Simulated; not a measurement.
# B3Rh (element-swapped structure): how the settings move a single-point run

Question: which choices in the input matter for B3Rh (element-swapped structure)?

Computed with an electronic-structure code (reference: DFT r2SCAN, plane waves, PAW, scalar-relativistic, no spin polarisation, unless a step's input says otherwise).

## Step 1: The structure to begin with

It takes space group Cmc2_1 (No. 36, orthorhombic). The conventional cell has a = 2.521 Å, b = 7.194 Å, c = 6.638 Å, α = 90.00°, β = 90.00°, γ = 90.00°. Around Rh (site symmetry m) lie 9 B at 2.00 to 2.17 Å. Around B (site symmetry m) lie 3 B at 2.00 to 2.15 Å and 3 Rh at 2.04 to 2.09 Å. Around B (site symmetry m) lie 3 Rh at 2.00 to 2.05 Å. 

Coordinates:

```cif
data_structure
_symmetry_space_group_name_H-M 'Cmc2_1'
_symmetry_Int_Tables_number 36
_cell_length_a 2.5205
_cell_length_b 7.1941
_cell_length_c 6.6380
_cell_angle_alpha 90.000
_cell_angle_beta 90.000
_cell_angle_gamma 90.000
_cell_volume 120.37
loop_
_atom_site_label
_atom_site_type_symbol
_atom_site_symmetry_multiplicity
_atom_site_Wyckoff_symbol
_atom_site_fract_x
_atom_site_fract_y
_atom_site_fract_z
_atom_site_occupancy
Rh1 Rh 4 a 0.50000 0.26430 0.63600 1
B1 B 4 a 0.00000 0.36400 0.41900 1
B2 B 4 a 0.00000 0.04930 0.64200 1
B3 B 4 a 0.00000 0.36710 0.84100 1
```

## Step 2: The reference run

Input file input.yaml:

```yaml
crystal:
  lattice:
    - [2.520514, 0.0, 0.0]
    - [1.260257, -3.597045, 0.0]
    - [0.0, 0.0, -6.638048]
  atoms:
    - { symbol: Rh, position: [0.2357, 0.5286, 0.636] }
    - { symbol: Rh, position: [0.7643, 0.4714, 0.136] }
    - { symbol: B, position: [0.636, 0.728, 0.419] }
    - { symbol: B, position: [0.364, 0.272, 0.919] }
    - { symbol: B, position: [0.9507, 0.0986, 0.642] }
    - { symbol: B, position: [0.0493, 0.9014, 0.142] }
    - { symbol: B, position: [0.6329, 0.7342, 0.841] }
    - { symbol: B, position: [0.3671, 0.2658, 0.341] }
  symmetry: { tolerance: 0.0003 }
kpoints:
  mp_grid: { grid: [7, 7, 3], shift: [0, 0, 0] }
magnetization:
  spin_polarized: false
scf:
  occupations: { method: fermi_dirac }
hamiltonian:
  pseudopotentials: { kind: paw }
  xc: r2scan
basis:
  ecutwfc: 500
output:
  forces: true
  stress: true
  eigenvalues: true
```

The run is started by

```
> dft run input.yaml --threads 1 --pin off --max-ram 2560MiB --backend cpu --events-out ev --progress --plain --runs-dir out
```

What it wrote, shortened:

```text
Warning: RAYON_NUM_THREADS=1 ignored (pool sized by the plan → 1); use --threads N
[...]
Pseudopotentials: kind: paw
Pseudopotential: Rh, paw, valence charge 17, recommended cutoff 500 eV (meta_gga), Rh.paw
Pseudopotential: B, paw, valence charge 3, recommended cutoff 500 eV (meta_gga), B.paw
Functional definition: r2SCAN
[...]
Crystal: 8 atoms, lattice volume = 60.183 Å³
Basis set: ecut = 500 eV, 1513 PW (Γ), exchange–correlation on 80×120×200 points (64 copies of the dense FFT grid, shifted against one another)
Bands: 34, of which v1, the nominal top of the filled ones, is band 26 counted from 1 (25 counted from 0)
Symmetry: 4 space group operations
Space group: Cmc21 (ITA 36), of the structure as read, at distance tolerance 1.2e-3 Å
k-points: 32 of 147 (time reversal used)
[...]
SCF iter   1: F=—  HF=-13761.641794 eV  |F-HF|=—  |Δ(HF+E_count)|=         —  Δρ=2.17e-2  dr2=3.44e-1  dr2_τ=6.88e-1  ethr=1.77e-3  ⟨swp⟩=5.9  Hψ=4681  notcnv=0  defer=8
[...]
SCF iter   8: F=-13761.794028 eV  HF=-13761.794028 eV  |F-HF|=9.35e-9  |Δ(HF+E_count)|=   9.92e-8  Δρ=6.67e-6  dr2=1.27e-8  dr2_τ=3.57e-9  ethr=1.92e-10  ⟨swp⟩=9.1  Hψ=4201  notcnv=0
[...]
SCF converged after 8 iterations
Free energy (F): -13761.794028 eV
[...]
E sigma→0 (E₀):  -13761.765342 eV
Entropy (-TS):   -0.057372 eV (-7.172 meV/atom)
Fermi energy:    19.055384 eV
[...]
--- Forces (eV/Å), atoms counted from 1 ---
  atom   1  Rh     0.00000000    -0.53059181     1.64448309
  atom   2  Rh     0.00000000     0.53059181     1.64448309
  atom   3  B      0.00000000    -3.10004018     2.17217359
  atom   4  B      0.00000000     3.10004018     2.17217359
  atom   5  B      0.00000000     2.85348918    -0.53758697
  atom   6  B      0.00000000    -2.85348918    -0.53758697
  atom   7  B      0.00000000    -3.26673530    -3.27906793
  atom   8  B      0.00000000     3.26673530    -3.27906793
[...]
--- Stress (GPa, compression-positive) ---
       86.498909       0.000000       0.000000
        0.000000      49.357548       0.000000
        0.000000       0.000000      73.581572
  P = ⅓ Tr σ = 69.8127 GPa (698.127 kbar)
--- Band table (eV; the first three rows and the last of 32) ---
[...]
```

Wall time 15 s (1 thread of Intel Xeon Platinum 8375C at 2.90GHz (Ice Lake), shared host); peak memory 0.5 GiB.

## Step 3: Changed: xc rpbe, ecutwfc 500 eV

Changes to input.yaml since step 2:

```diff
@@ -23,5 +23,5 @@
   pseudopotentials: { kind: paw }
-  xc: r2scan
+  xc: rpbe
 basis:
-  ecutwfc: 500
+  ecutwfc: "500 eV"
 output:
```

The run is started by

```
> dft run input.yaml --threads 1 --pin off --max-ram 2560MiB --backend cpu --events-out ev --progress --plain --runs-dir out
```

What it wrote, shortened:

```text
Warning: RAYON_NUM_THREADS=1 ignored (pool sized by the plan → 1); use --threads N
[...]
Pseudopotentials: kind: paw
Pseudopotential: Rh, paw, valence charge 17, recommended cutoff 420 eV (normal), Rh.paw
Pseudopotential: B, paw, valence charge 3, recommended cutoff 420 eV (normal), B.paw
Functional definition: RPBE
[...]
Crystal: 8 atoms, lattice volume = 60.183 Å³
Basis set: ecut = 500 eV, 1513 PW (Γ), exchange–correlation on 40×60×100 points (8 copies of the dense FFT grid, shifted against one another)
Bands: 34, of which v1, the nominal top of the filled ones, is band 26 counted from 1 (25 counted from 0)
Symmetry: 4 space group operations
Space group: Cmc21 (ITA 36), of the structure as read, at distance tolerance 1.2e-3 Å
k-points: 32 of 147 (time reversal used)
[...]
SCF converged after 7 iterations
Free energy (F): -13754.776150 eV
[...]
E sigma→0 (E₀):  -13754.746149 eV
Entropy (-TS):   -0.060003 eV (-7.500 meV/atom)
Fermi energy:    19.099158 eV
[...]
--- Forces (eV/Å), atoms counted from 1 ---
  atom   1  Rh    -0.00000000    -0.45907913     1.65609780
  atom   2  Rh    -0.00000000     0.45907913     1.65609780
  atom   3  B     -0.00000000    -3.16880110     2.18104904
  atom   4  B      0.00000000     3.16880110     2.18104904
  atom   5  B      0.00000000     2.86142031    -0.48715800
  atom   6  B      0.00000000    -2.86142031    -0.48715800
  atom   7  B      0.00000000    -3.33457526    -3.34999929
  atom   8  B      0.00000000     3.33457526    -3.34999929
[...]
--- Stress (GPa, compression-positive) ---
       90.747978       0.000000       0.000000
        0.000000      56.293185       0.000000
        0.000000       0.000000      77.596917
  P = ⅓ Tr σ = 74.8794 GPa (748.794 kbar)
--- Band table (eV; the first three rows and the last of 32) ---
[...]
```

It took 6.7 s on 1 thread of Intel Xeon Platinum 8375C at 2.90GHz (Ice Lake), shared host; peak memory 0.4 GiB.

After a change of functional the difference of the totals has no physical meaning; the pressure goes from 69.8 to 74.9 GPa and the largest force goes from 4.63 to 4.73 eV/Å. At this fixed cell a higher pressure means that this functional prefers a larger volume than the reference. Cost: 7 SCF cycles against 8, 6.7 s against 15 s.

## Step 4: Changed: mp_grid.grid [6, 6, 2], mixing.algorithm broyden, mixing.beta 0.5

Changes to input.yaml since step 2:

```diff
@@ -16,3 +16,3 @@
 kpoints:
-  mp_grid: { grid: [7, 7, 3], shift: [0, 0, 0] }
+  mp_grid: { grid: [6, 6, 2], shift: [0, 0, 0] }
 magnetization:
@@ -21,2 +21,3 @@
   occupations: { method: fermi_dirac }
+  mixing: { algorithm: broyden, beta: 0.5 }
 hamiltonian:
@@ -30 +31,5 @@
   eigenvalues: true
+  write_density: true
+  write_potential: true
+  elf: true
+  volumetric_format: npy
```

The run is started by

```
> dft run input.yaml --threads 1 --pin off --max-ram 2560MiB --backend cpu --events-out ev --progress --plain --runs-dir out
```

What it wrote:

```text
Warning: RAYON_NUM_THREADS=1 ignored (pool sized by the plan → 1); use --threads N
Engine: dft, x86_64-unknown-linux-gnu
Pseudopotentials: kind: paw
Pseudopotential: Rh, paw, valence charge 17, recommended cutoff 500 eV (meta_gga), Rh.paw
Pseudopotential: B, paw, valence charge 3, recommended cutoff 500 eV (meta_gga), B.paw
Functional definition: r2SCAN
  parameter k0 = 0.174
  parameter k1 = 0.065
  parameter a1 = 4.9479
  exchange = r2scan_x(k0 = k0, k1 = k1, a1 = a1)
  correlation = r2scan_c
Crystal: 8 atoms, lattice volume = 60.183 Å³
Basis set: ecut = 500 eV, 1513 PW (Γ), exchange–correlation on 80×120×200 points (64 copies of the dense FFT grid, shifted against one another)
Bands: 34, of which v1, the nominal top of the filled ones, is band 26 counted from 1 (25 counted from 0)
Symmetry: 4 space group operations
Space group: Cmc21 (ITA 36), of the structure as read, at distance tolerance 1.2e-3 Å
k-points: 26 of 72
Non-local potential: Rh, projectors of the file, l = 0: 3, l = 1: 2, l = 2: 2, l = 3: 1
Non-local potential: B, projectors of the file, l = 0: 2, l = 1: 2, l = 2: 1
PAW form: soft (Blöchl's): semilocal exchange-correlation on the pseudo side does not see the compensation charge
PAW frozen core: Rh, regenerated for the run's functional (the file was generated under x = pbe(κ = 0.804, μ = 0.2195149727645171), c = pbe(β = 0.06672455060314922))
PAW frozen core: B, regenerated for the run's functional (the file was generated under x = pbe(κ = 0.804, μ = 0.2195149727645171), c = pbe(β = 0.06672455060314922))
PAW one-centre angular grid: Rh, 590 points (default); XC on 160 Gauss nodes
PAW one-centre angular grid: B, 302 points (default); XC on 160 Gauss nodes
Initial density: superposition of atomic densities (neutral atoms: chi_scale 0, normalization atom), corrected by the library's trained network
Initial wavefunctions: pseudopotential atomic-orbital guess
Functional: x = r2scan, c = r2scan; τ floored in thin density (d = 2e-4 eV/Å³)
SCF iter   1: F=—  HF=-13761.674566 eV  |F-HF|=—  |Δ(HF+E_count)|=         —  Δρ=2.07e-2  dr2=3.04e-1  dr2_τ=6.92e-1  ethr=1.77e-3  ⟨swp⟩=5.8  Hψ=3783  notcnv=0  defer=8
preconditioner: auto → Kerker (q_TF=auto, 2.663 Å⁻¹)  [metal: Δε(μ)=0.176 eV  Ē_g=11.070 eV  σ=0.100 eV  W_gap=0.40  n_scr=18 (ndim 8)  ℏωp=28.7 eV  f_vac=0.000  D(μ)=1.47/eV (n_scr^D=10)]
SCF iter   2: F=—  HF=-13761.842452 eV  |F-HF|=—  |Δ(HF+E_count)|=   1.68e-1  Δρ=1.10e-2  dr2=3.62e-2  dr2_τ=8.50e-3  ethr=5.84e-4  ⟨swp⟩=2.8  Hψ=1676  notcnv=0  defer=47  κ⁻¹=1.0e0(r=1)
SCF iter   3: F=—  HF=-13761.837866 eV  |F-HF|=—  |Δ(HF+E_count)|=   4.59e-3  Δρ=6.47e-3  dr2=1.27e-2  dr2_τ=4.62e-4  ethr=6.95e-5  ⟨swp⟩=1.0  Hψ=837  notcnv=0  defer=47  κ⁻¹=1.3e-2(r=2)
SCF iter   4: F=—  HF=-13761.837365 eV  |F-HF|=—  |Δ(HF+E_count)|=   5.01e-4  Δρ=1.73e-3  dr2=1.18e-3  dr2_τ=4.63e-5  ethr=2.45e-5  ⟨swp⟩=2.8  Hψ=1519  notcnv=0  defer=47  κ⁻¹=1.9e-3(r=3)
SCF iter   5: F=—  HF=-13761.837671 eV  |F-HF|=—  |Δ(HF+E_count)|=   3.05e-4  Δρ=5.96e-4  dr2=1.50e-4  dr2_τ=6.77e-6  ethr=2.26e-6  ⟨swp⟩=2.1  Hψ=1295  notcnv=0  defer=47  κ⁻¹=9.8e-5(r=4)
SCF iter   6: F=—  HF=-13761.837739 eV  |F-HF|=—  |Δ(HF+E_count)|=   6.88e-5  Δρ=2.42e-4  dr2=2.29e-5  dr2_τ=1.95e-6  ethr=2.88e-7  ⟨swp⟩=2.0  Hψ=1515  notcnv=0  defer=47  κ⁻¹=2.1e-5(r=5)
SCF iter   7: F=—  HF=-13761.837761 eV  |F-HF|=—  |Δ(HF+E_count)|=   2.14e-5  Δρ=1.13e-4  dr2=5.23e-6  dr2_τ=1.35e-7  ethr=4.41e-8  ⟨swp⟩=2.0  Hψ=1311  notcnv=0  defer=47  κ⁻¹=1.9e-6(r=6)
SCF iter   8: F=—  HF=-13761.837764 eV  |F-HF|=—  |Δ(HF+E_count)|=   3.42e-6  Δρ=3.59e-5  dr2=3.36e-7  dr2_τ=4.65e-8  ethr=1.01e-8  ⟨swp⟩=2.0  Hψ=1517  notcnv=0  defer=47  κ⁻¹=7.8e-8(r=7)
SCF iter   9: F=-13761.837764 eV  HF=-13761.837764 eV  |F-HF|=1.17e-8  |Δ(HF+E_count)|=   2.28e-7  Δρ=1.68e-5  dr2=8.05e-8  dr2_τ=5.10e-9  ethr=1.92e-10  ⟨swp⟩=13.6  Hψ=6126  notcnv=0
SCF 1 converged in 9 iterations: F = -13761.837764 eV  dr2 = 8.05e-8
SCF converged after 9 iterations
Stability not checked: this state was not tested for a lower state beside it, because the mixer in use, unlike msr1, does not test its closes by its own steps (another_mixer; see scf.mixing.algorithm and scf.lower_state_search)
Free energy (F): -13761.837764 eV
Harris-Foulkes:  -13761.837764 eV  (|F-HF|=1.17e-8)
Internal energy: -13761.788330 eV  (E = F + TS)
E sigma→0 (E₀):  -13761.813047 eV
Entropy (-TS):   -0.049435 eV (-6.179 meV/atom)
Fermi energy:    19.111643 eV
--- Per-component energies (eV) ---
  E_band       = -196.601994
  E_kinetic    = 1463.454957
  E_local      = -4454.132884  (includes V_loc(G=0)·N_el)
  E_nonlocal   = 773.720371
  E_hartree    = 1710.739748
  E_xc         = -632.088675
  E_vxc        = -893.950560  (∫ρ·V_xc dr)
  E_paw        = -7687.475566  (= ΣΔE_a)
  E_vpaw       = -563.959418  (= ΣTr[D̂ρ^β])
  E_aug_tail   = 0.001315  (compensation charges beyond the density's cutoff)
  E_vtau       = 56.795951  (kinetic-family band-sum trace: ∫τ·v_τ [+ j·A + Jᵃ·Aᵃ] dr)
  E_ewald      = -4935.157026
  E_core_change = -0.850571  (= ΣΔE_core)
  E_smearing   = -0.049435  (= −TS)
  E_closure    = -0.000000  (closes the sum)
  Σ components = -13761.837764   (vs F -13761.837764, Δ=0.00e0)
--- Forces (eV/Å), atoms counted from 1 ---
  atom   1  Rh     0.00000000    -0.53245423     1.68078004
  atom   2  Rh     0.00000000     0.53245423     1.68078004
  atom   3  B      0.00000000    -3.05971662     2.23406179
  atom   4  B      0.00000000     3.05971662     2.23406179
  atom   5  B      0.00000000     2.96416602    -0.55450121
  atom   6  B      0.00000000    -2.96416602    -0.55450121
  atom   7  B      0.00000000    -3.22717701    -3.36034555
  atom   8  B      0.00000000     3.22717701    -3.36034555
  max |Σ_I F_I| component: 9.88e-6 eV/Å
--- Stress (GPa, compression-positive) ---
       85.751116       0.000000       0.000000
        0.000000      48.998119       0.000000
        0.000000       0.000000      72.722148
  P = ⅓ Tr σ = 69.1571 GPa (691.571 kbar)
--- Band table (eV; the first three rows and the last of 26) ---
  k-point 0: bands = ["-64.0909", "-64.0890", "-31.3242", "-31.2748", "-31.2563", "-31.2544", "-30.9770", "-30.9728", "2.6782", "5.6102", "6.1014", "8.1318", "10.1138", "10.1211", "11.1982", "12.3609", "13.3705", "13.9199", "13.9903", "14.0790", "14.0831", "14.3268", "14.7346", "15.2108", "15.7567", "17.5978", "23.1645", "23.3006", "23.3405", "23.6269", "25.1407", "25.3646", "25.3816", "25.6577"]
  k-point 1: bands = ["-64.0900", "-64.0900", "-31.2996", "-31.2996", "-31.2553", "-31.2553", "-30.9749", "-30.9749", "3.5493", "3.5493", "8.1969", "8.1969", "9.7117", "9.7117", "11.6682", "11.6682", "12.7235", "12.7235", "14.1569", "14.1569", "14.5830", "14.5830", "15.0582", "15.0582", "17.2390", "17.2390", "23.0382", "23.0382", "24.2840", "24.2840", "24.8215", "24.8215", "25.6282", "25.6282"]
  k-point 2: bands = ["-64.0909", "-64.0889", "-31.3236", "-31.2743", "-31.2600", "-31.2579", "-30.9775", "-30.9732", "2.9991", "5.8338", "6.3638", "7.8545", "9.9159", "10.1230", "10.2332", "11.7843", "13.0745", "14.0117", "14.0129", "14.2145", "14.5095", "14.8331", "15.1626", "15.2101", "15.2468", "18.5371", "22.2043", "22.5019", "23.2565", "24.3428", "24.7209", "25.5415", "25.6720", "26.1944"]
  k-point 25: bands = ["-63.9901", "-63.9901", "-31.8298", "-31.8298", "-31.1902", "-31.1902", "-31.1554", "-31.1554", "7.4484", "7.4484", "8.3685", "8.3685", "9.6428", "9.6428", "11.7627", "11.7627", "12.1565", "12.1565", "12.6934", "12.6934", "14.2927", "14.2927", "16.0901", "16.0901", "18.2517", "18.2517", "19.1224", "19.1224", "21.2069", "21.2069", "23.4039", "23.4039", "24.2988", "24.2988"]
```

Run time: 13 s. Hardware: 1 thread of Intel Xeon Platinum 8375C at 2.90GHz (Ice Lake), shared host; peak memory 0.5 GiB.

Changing the k-point mesh and mixing moves the energy by -5.5 meV/atom, and the pressure goes from 69.8 to 69.2 GPa and the largest force goes from 4.63 to 4.66 eV/Å. Sampling errors of the energy have no fixed sign. Of the settings changed, the mesh is the one that moves energies this far. The variant is not converged in its settings.

(Continued in part 2 of 2.)
